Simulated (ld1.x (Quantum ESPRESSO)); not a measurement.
# Ag, PAW: a sweep of the scale of all radii, part 2 of 3

Aim: generate and test one potential in full, then change the scale of all radii and see what happens to hardness, ghosts and transferability.

ld1.x (Quantum ESPRESSO) 7.5; first potential BP86, fully relativistic. Step numbers count through all parts.

### 3 Transferability test

Contents of Ag.test.in:

```
 &input
   title='Ag', zed=47., rel=2, dft='BP', iswitch=2,
   config='[Kr] 4d10 5s1 5p0', rel_dist='average'
 /
 &test
   file_pseudo='Ag.UPF', nconf=8,
   configts(1)='4d10 5s1 5p0',
   configts(2)='4d10 5s0 5p0',
   configts(3)='4d9 5s0 5p0',
   configts(4)='4d8 5s0 5p0',
   configts(5)='4d9 5s1 5p1',
   configts(6)='4d10 5s0.5 5p0',
   configts(7)='4d9 5s1 5p0',
   configts(8)='4d10 5s0 5p1'
 /
```

Run with:

```bash
$ ld1.x < Ag.test.in > Ag.test.out
```

Ag.test.out, the pseudopotential blocks:

```text
     ---------------------- Testing the pseudopotential ----------------------

     Ag
     dirac relativistic calculation

     atomic number is 47.00   valence charge is 11.00
     dft =SLA  PZ   B88  P86   lsd =0 sic =0 latt =0  beta=0.20 tr2=1.0E-14
     mesh =1237 r(mesh) =  99.46963 xmin = -7.00 dx = 0.01250

     n l  j  nl             e AE (Ry)       e PS (Ry)    De AE-PS (Ry)
     3 2 1.5 4D   1( 4.00)       -0.58194       -0.58194        0.00000
     3 2 2.5 4D   1( 6.00)       -0.54100       -0.54100        0.00000
     1 0 0.5 5S   1( 1.00)       -0.33750       -0.33750        0.00000
     2 1 0.5 5P   1( 0.00)       -0.06416       -0.06416       -0.00000
     2 1 1.5 5P   1( 0.00)       -0.05517       -0.05517       -0.00000

     eps = 3.0E-16  iter =  4

     Etot =  -10636.542507 Ry,   -5318.271253 Ha, -144717.533235 eV
     Etotps =  -357.919940 Ry,    -178.959970 Ha,   -4869.748868 eV

     Ekin =     156.925594 Ry,      78.462797 Ha,    2135.081472 eV
     Encl =    -286.116389 Ry,    -143.058195 Ha,   -3892.811792 eV
     Ehrt =      72.229884 Ry,      36.114942 Ha,     982.737642 eV
     Ecxc =    -300.959029 Ry,    -150.479514 Ha,   -4094.756190 eV
     (Ecc =     -22.762191 Ry,     -11.381096 Ha,    -309.695387 eV)

     ---------------------- End of pseudopotential test ----------------------

     ---------------------- Testing the pseudopotential ----------------------

     Ag
     dirac relativistic calculation

     atomic number is 47.00   valence charge is 11.00
     dft =SLA  PZ   B88  P86   lsd =0 sic =0 latt =0  beta=0.20 tr2=1.0E-14
     mesh =1237 r(mesh) =  99.46963 xmin = -7.00 dx = 0.01250

     n l  j  nl             e AE (Ry)       e PS (Ry)    De AE-PS (Ry)
     3 2 1.5 4D   1( 4.00)       -1.18299       -1.18273       -0.00026
     3 2 2.5 4D   1( 6.00)       -1.14132       -1.14111       -0.00022
     1 0 0.5 5S   1( 0.00)       -0.83318       -0.83352        0.00034
     2 1 0.5 5P   1( 0.00)       -0.46895       -0.46906        0.00011
     2 1 1.5 5P   1( 0.00)       -0.44867       -0.44876        0.00009

     eps = 9.4E-15  iter = 17

     Etot =  -10635.961638 Ry,   -5317.980819 Ha, -144709.630108 eV
     Etotps =  -357.338934 Ry,    -178.669467 Ha,   -4861.843871 eV
     dEtot_ae =       0.580869 Ry
     dEtot_ps =       0.581007 Ry,   Delta E=      -0.000137 Ry

     Ekin =     156.918237 Ry,      78.459118 Ha,    2134.981372 eV
     Encl =    -279.484014 Ry,    -139.742007 Ha,   -3802.573728 eV
     Ehrt =      65.860407 Ry,      32.930203 Ha,     896.076485 eV
     Ecxc =    -300.633563 Ry,    -150.316781 Ha,   -4090.328000 eV
     (Ecc =     -22.762191 Ry,     -11.381096 Ha,    -309.695387 eV)

     ---------------------- End of pseudopotential test ----------------------

     ---------------------- Testing the pseudopotential ----------------------

     Ag
     dirac relativistic calculation

     atomic number is 47.00   valence charge is 11.00
     dft =SLA  PZ   B88  P86   lsd =0 sic =0 latt =0  beta=0.20 tr2=1.0E-14
     mesh =1237 r(mesh) =  99.46963 xmin = -7.00 dx = 0.01250

     n l  j  nl             e AE (Ry)       e PS (Ry)    De AE-PS (Ry)
     3 2 1.5 4D   1( 3.60)       -2.15735       -2.16775        0.01040  !
     3 2 2.5 4D   1( 5.40)       -2.11194       -2.12215        0.01021  !
     1 0 0.5 5S   1( 0.00)       -1.52560       -1.52748        0.00188
     2 1 0.5 5P   1( 0.00)       -1.06352       -1.06408        0.00056
     2 1 1.5 5P   1( 0.00)       -1.02901       -1.02959        0.00058

     eps = 3.7E-15  iter = 13

     Etot =  -10634.328574 Ry,   -5317.164287 Ha, -144687.411145 eV
     Etotps =  -355.701628 Ry,    -177.850814 Ha,   -4839.567193 eV
     dEtot_ae =       2.213933 Ry
     dEtot_ps =       2.218312 Ry,   Delta E=      -0.004379 Ry

     Ekin =     154.069606 Ry,      77.034803 Ha,    2096.223778 eV
     Encl =    -266.481819 Ry,    -133.240909 Ha,   -3625.669850 eV
     Ehrt =      56.312905 Ry,      28.156452 Ha,     766.176104 eV
     Ecxc =    -299.602320 Ry,    -149.801160 Ha,   -4076.297224 eV
     (Ecc =     -22.762191 Ry,     -11.381096 Ha,    -309.695387 eV)

     ---------------------- End of pseudopotential test ----------------------

     ---------------------- Testing the pseudopotential ----------------------

     Ag
     dirac relativistic calculation

     atomic number is 47.00   valence charge is 11.00
     dft =SLA  PZ   B88  P86   lsd =0 sic =0 latt =0  beta=0.20 tr2=1.0E-14
     mesh =1237 r(mesh) =  99.46963 xmin = -7.00 dx = 0.01250

     n l  j  nl             e AE (Ry)       e PS (Ry)    De AE-PS (Ry)
     3 2 1.5 4D   1( 3.20)       -3.24946       -3.28193        0.03247  !
     3 2 2.5 4D   1( 4.80)       -3.20017       -3.23208        0.03191  !
     1 0 0.5 5S   1( 0.00)       -2.30073       -2.30915        0.00843  !
     2 1 0.5 5P   1( 0.00)       -1.75419       -1.76079        0.00660  !
     2 1 1.5 5P   1( 0.00)       -1.70555       -1.71248        0.00693  !

     eps = 1.6E-15  iter = 11

     Etot =  -10631.662348 Ry,   -5315.831174 Ha, -144651.135300 eV
     Etotps =  -353.015249 Ry,    -176.507624 Ha,   -4803.017141 eV
     dEtot_ae =       4.880158 Ry
     dEtot_ps =       4.904691 Ry,   Delta E=      -0.024533 Ry

     Ekin =     148.708887 Ry,      74.354444 Ha,    2023.287488 eV
     Encl =    -250.036953 Ry,    -125.018476 Ha,   -3401.926047 eV
     Ehrt =      46.638089 Ry,      23.319044 Ha,     634.543521 eV
     Ecxc =    -298.325272 Ry,    -149.162636 Ha,   -4058.922102 eV
     (Ecc =     -22.762191 Ry,     -11.381096 Ha,    -309.695387 eV)

     ---------------------- End of pseudopotential test ----------------------

     ---------------------- Testing the pseudopotential ----------------------

     Ag
     dirac relativistic calculation

     atomic number is 47.00   valence charge is 11.00
     dft =SLA  PZ   B88  P86   lsd =0 sic =0 latt =0  beta=0.20 tr2=1.0E-14
     mesh =1237 r(mesh) =  99.46963 xmin = -7.00 dx = 0.01250

     n l  j  nl             e AE (Ry)       e PS (Ry)    De AE-PS (Ry)
     3 2 1.5 4D   1( 3.60)       -0.95437       -0.96157        0.00720  !
     3 2 2.5 4D   1( 5.40)       -0.91012       -0.91712        0.00701  !
     1 0 0.5 5S   1( 1.00)       -0.50946       -0.50982        0.00035
     2 1 0.5 5P   1( 0.33)       -0.17531       -0.17520       -0.00010
     2 1 1.5 5P   1( 0.67)       -0.16002       -0.15993       -0.00009

     eps = 2.2E-15  iter = 16

     Etot =  -10635.913649 Ry,   -5317.956824 Ha, -144708.977184 eV
     Etotps =  -357.287759 Ry,    -178.643880 Ha,   -4861.147609 eV
     dEtot_ae =       0.628858 Ry
     dEtot_ps =       0.632181 Ry,   Delta E=      -0.003323 Ry

     Ekin =     155.272355 Ry,      77.636178 Ha,    2112.588014 eV
     Encl =    -280.540962 Ry,    -140.270481 Ha,   -3816.954235 eV
     Ehrt =      68.308098 Ry,      34.154049 Ha,     929.379014 eV
     Ecxc =    -300.327250 Ry,    -150.163625 Ha,   -4086.160402 eV
     (Ecc =     -22.762191 Ry,     -11.381096 Ha,    -309.695387 eV)

     ---------------------- End of pseudopotential test ----------------------

     ---------------------- Testing the pseudopotential ----------------------

     Ag
     dirac relativistic calculation

     atomic number is 47.00   valence charge is 11.00
     dft =SLA  PZ   B88  P86   lsd =0 sic =0 latt =0  beta=0.20 tr2=1.0E-14
     mesh =1237 r(mesh) =  99.46963 xmin = -7.00 dx = 0.01250

     n l  j  nl             e AE (Ry)       e PS (Ry)    De AE-PS (Ry)
     3 2 1.5 4D   1( 4.00)       -0.87057       -0.87041       -0.00016
     3 2 2.5 4D   1( 6.00)       -0.82931       -0.82917       -0.00014
     1 0 0.5 5S   1( 0.50)       -0.57862       -0.57874        0.00012
     2 1 0.5 5P   1( 0.00)       -0.25682       -0.25684        0.00001
     2 1 1.5 5P   1( 0.00)       -0.24199       -0.24200        0.00001

     eps = 5.6E-15  iter =  9

     Etot =  -10636.314214 Ry,   -5318.157107 Ha, -144714.427154 eV
     Etotps =  -357.691622 Ry,    -178.845811 Ha,   -4866.642440 eV
     dEtot_ae =       0.228293 Ry
     dEtot_ps =       0.228318 Ry,   Delta E=      -0.000026 Ry

     Ekin =     156.961601 Ry,      78.480800 Ha,    2135.571371 eV
     Encl =    -282.961802 Ry,    -141.480901 Ha,   -3849.891443 eV
     Ehrt =      69.107490 Ry,      34.553745 Ha,     940.255299 eV
     Ecxc =    -300.798910 Ry,    -150.399455 Ha,   -4092.577667 eV
     (Ecc =     -22.762191 Ry,     -11.381096 Ha,    -309.695387 eV)

     ---------------------- End of pseudopotential test ----------------------

     ---------------------- Testing the pseudopotential ----------------------

     Ag
     dirac relativistic calculation

     atomic number is 47.00   valence charge is 11.00
     dft =SLA  PZ   B88  P86   lsd =0 sic =0 latt =0  beta=0.20 tr2=1.0E-14
     mesh =1237 r(mesh) =  99.46963 xmin = -7.00 dx = 0.01250

     n l  j  nl             e AE (Ry)       e PS (Ry)    De AE-PS (Ry)
     3 2 1.5 4D   1( 3.60)       -1.45056       -1.45838        0.00781  !
     3 2 2.5 4D   1( 5.40)       -1.40608       -1.41369        0.00762  !
     1 0 0.5 5S   1( 1.00)       -0.95220       -0.95277        0.00057
     2 1 0.5 5P   1( 0.00)       -0.55909       -0.55900       -0.00009
     2 1 1.5 5P   1( 0.00)       -0.53511       -0.53504       -0.00007

     eps = 4.0E-15  iter = 12

     Etot =  -10635.565826 Ry,   -5317.782913 Ha, -144704.244812 eV
     Etotps =  -356.940016 Ry,    -178.470008 Ha,   -4856.416325 eV
     dEtot_ae =       0.976681 Ry
     dEtot_ps =       0.979924 Ry,   Delta E=      -0.003243 Ry

     Ekin =     155.044376 Ry,      77.522188 Ha,    2109.486195 eV
     Encl =    -275.062031 Ry,    -137.531016 Ha,   -3742.409584 eV
     Ehrt =      63.122085 Ry,      31.561043 Ha,     858.819723 eV
     Ecxc =    -300.044446 Ry,    -150.022223 Ha,   -4082.312659 eV
     (Ecc =     -22.762191 Ry,     -11.381096 Ha,    -309.695387 eV)

     ---------------------- End of pseudopotential test ----------------------

     ---------------------- Testing the pseudopotential ----------------------

     Ag
     dirac relativistic calculation

     atomic number is 47.00   valence charge is 11.00
     dft =SLA  PZ   B88  P86   lsd =0 sic =0 latt =0  beta=0.20 tr2=1.0E-14
     mesh =1237 r(mesh) =  99.46963 xmin = -7.00 dx = 0.01250

     n l  j  nl             e AE (Ry)       e PS (Ry)    De AE-PS (Ry)
     3 2 1.5 4D   1( 4.00)       -0.72684       -0.72706        0.00022
     3 2 2.5 4D   1( 6.00)       -0.68546       -0.68571        0.00025
     1 0 0.5 5S   1( 0.00)       -0.43638       -0.43661        0.00023
     2 1 0.5 5P   1( 0.33)       -0.14312       -0.14313        0.00001
     2 1 1.5 5P   1( 0.67)       -0.13208       -0.13208        0.00000

     eps = 2.6E-16  iter = 18

     Etot =  -10636.253770 Ry,   -5318.126885 Ha, -144713.604771 eV
     Etotps =  -357.631093 Ry,    -178.815546 Ha,   -4865.818899 eV
     dEtot_ae =       0.288737 Ry
     dEtot_ps =       0.288847 Ry,   Delta E=      -0.000111 Ry

     Ekin =     156.942287 Ry,      78.471143 Ha,    2135.308591 eV
     Encl =    -284.380785 Ry,    -142.190393 Ha,   -3869.197695 eV
     Ehrt =      70.645189 Ry,      35.322594 Ha,     961.176757 eV
     Ecxc =    -300.837783 Ry,    -150.418891 Ha,   -4093.106553 eV
     (Ecc =     -22.762191 Ry,     -11.381096 Ha,    -309.695387 eV)

     ---------------------- End of pseudopotential test ----------------------
```

Excitation and ionisation energies from 4d10 5s1 5p0, with the error of the potential. The frozen-core shift comes from a second all-electron run, not shown, with the core orbitals held at their reference shape; it is that run's ΔE less the relaxed one.

| valence configuration | charge | ΔE all-electron (eV) | error AE − PS (meV) | frozen-core shift (meV) |
| --- | --- | --- | --- | --- |
| 4d10 5s0 5p0 | +1 | 7.903 | -1.9 | +1.9 |
| 4d9 5s0 5p0 | +2 | 30.122 | -60 | +49 |
| 4d8 5s0 5p0 | +3 | 66.398 | -334 | +314 |
| 4d9 5s1 5p1 | 0 | 8.556 | -45 | +44 |
| 4d10 5s0.5 5p0 | +0.5 | 3.106 | -0.4 | +0.4 |
| 4d9 5s1 5p0 | +1 | 13.288 | -44 | +41 |
| 4d10 5s0 5p1 | 0 | 3.928 | -1.5 | +0.5 |

### 4 Logarithmic derivatives

Taken from the files of the generation run. The phase is arctan(r·u′/u) with u = r·R, unwrapped, with energies in Ry. A pole is an energy at which the radial function vanishes at the test radius. The pseudo phase is shifted by a multiple of π to meet the all-electron one at the reference energy. Levels narrower than the energy grid can be missing from the poles. The last column is the largest difference on the grid between −1 and +1 Ry.

| channel | radius (bohr) | reference (Ry) | poles AE | poles PS | window around the reference with phases within 0.05 rad (Ry) | largest difference near zero (rad) |
| --- | --- | --- | --- | --- | --- | --- |
| s | 3.38 | -0.34 | 0.38 | 0.38 | below 4.0 | 0.000 |
| p1/2 | 3.38 | -0.06 | 1.12 | 1.11, 4.92 | below 3.2 | 0.001 |
| p3/2 | 3.38 | -0.06 | 1.21 | 1.21, 4.89 | below 3.2 | 0.001 |
| d3/2 | 3.38 | -0.58 | -0.53, 2.71 | -0.53, 2.73 | below 1.0 | 0.033 |
| d5/2 | 3.38 | -0.54 | -0.48, 2.75 | -0.48, 2.76 | the whole range | 0.029 |

Phases (rad) along the scan:

```csv
E (Ry),d3/2 AE,d3/2 PS,p3/2 AE,p3/2 PS
-3.00,1.404,1.404,1.392,1.391
-2.52,1.389,1.389,1.374,1.373
-2.04,1.369,1.370,1.348,1.348
-1.56,1.340,1.341,1.310,1.309
-1.08,1.285,1.285,1.244,1.243
-0.60,-0.858,-0.857,1.094,1.093
-0.12,-1.869,-1.868,0.470,0.470
0.36,-2.061,-2.055,-1.104,-1.105
0.84,-2.679,-2.646,-1.466,-1.467
1.32,-4.084,-4.058,-1.593,-1.594
1.80,-4.500,-4.492,-1.679,-1.680
2.28,-4.640,-4.636,-1.777,-1.778
2.76,-4.719,-4.716,-1.965,-1.966
3.24,-4.781,-4.780,-2.720,-2.771
3.72,-4.851,-4.850,-4.151,-4.223
4.20,-4.963,-4.963,-4.473,-4.529
4.68,-5.284,-5.282,-4.583,-4.658
```

### 5 Changed: scale of all radii = 0.75

Contents of Ag.in:

```
 &input
   title='Ag', zed=47., rel=2, dft='BP', iswitch=3,
   config='[Kr] 4d10 5s1 5p0', rel_dist='average',
   nld=5, rlderiv=2.55, eminld=-3.0, emaxld=5.0, deld=0.02
 /
 &inputp
   pseudotype=3, lpaw=.true., tm=.true., lloc=-1, rcloc=1.58,
   nlcc=.true., new_core_ps=.true.,
   which_augfun='BESSEL', rmatch_augfun=1.00,
   file_pseudopw='Ag.UPF', file_wfcaegen='ae.wfc', file_wfcncgen='nc.wfc', file_beta='beta', file_chi='chi', file_wfcusgen='us.wfc'
 /
6
5S  1  0   1.00   0.00  1.24  1.64  0.0
5S  1  0   0.00   3.00  1.24  1.64  0.0
5P  2  1   0.00   0.00  1.86  2.36  0.0
5P  2  1   0.00   2.50  1.86  2.36  0.0
4D  3  2  10.00   0.00  1.38  1.50  0.0
4D  3  2   0.00   4.35  1.38  1.50  0.0
 &test
   configts(1)='4d10 5s1 5p0'
 /
```

Run with:

```bash
$ ld1.x < Ag.in > Ag.out
```

Output in Ag.out (without the banner and most projector matrices):

```text
[... the first 124 lines are left out ...]
       Zero norm: self consistency problem; state:  3 (l=  0, j=0.5)
       Zero norm: self consistency problem; state:  3 (l=  0, j=0.5)
       Zero norm: self consistency problem; state:  3 (l=  0, j=0.5)
       Zero norm: self consistency problem; state:  3 (l=  0, j=0.5)
       Zero norm: self consistency problem; state:  3 (l=  0, j=0.5)
       Zero norm: self consistency problem; state:  3 (l=  0, j=0.5)
       Zero norm: self consistency problem; state:  3 (l=  0, j=0.5)
       Zero norm: self consistency problem; state:  3 (l=  0, j=0.5)
       Zero norm: self consistency problem; state:  3 (l=  0, j=0.5)

 %%%%%%%%%%%%%%%%%%%%%%%%%%%%%%%%%%%%%%%%%%%%%%%%%%%%%%%%%%%%%%%%%%%%%%%%%%%%%%
     Error in routine run_pseudo (1):
     Errors in PS-KS equation
 %%%%%%%%%%%%%%%%%%%%%%%%%%%%%%%%%%%%%%%%%%%%%%%%%%%%%%%%%%%%%%%%%%%%%%%%%%%%%%

     stopping ...
```

Run time: 0.97 s. Hardware: 1 thread, shared host.

The generator stops with "run_pseudo: Errors in PS-KS equation". The reason: the pseudo-atom solver did not find the valence states with the expected number of nodes (a ghost state is one common cause; it was not tested here).

(Part 2 of 3 ends here.)
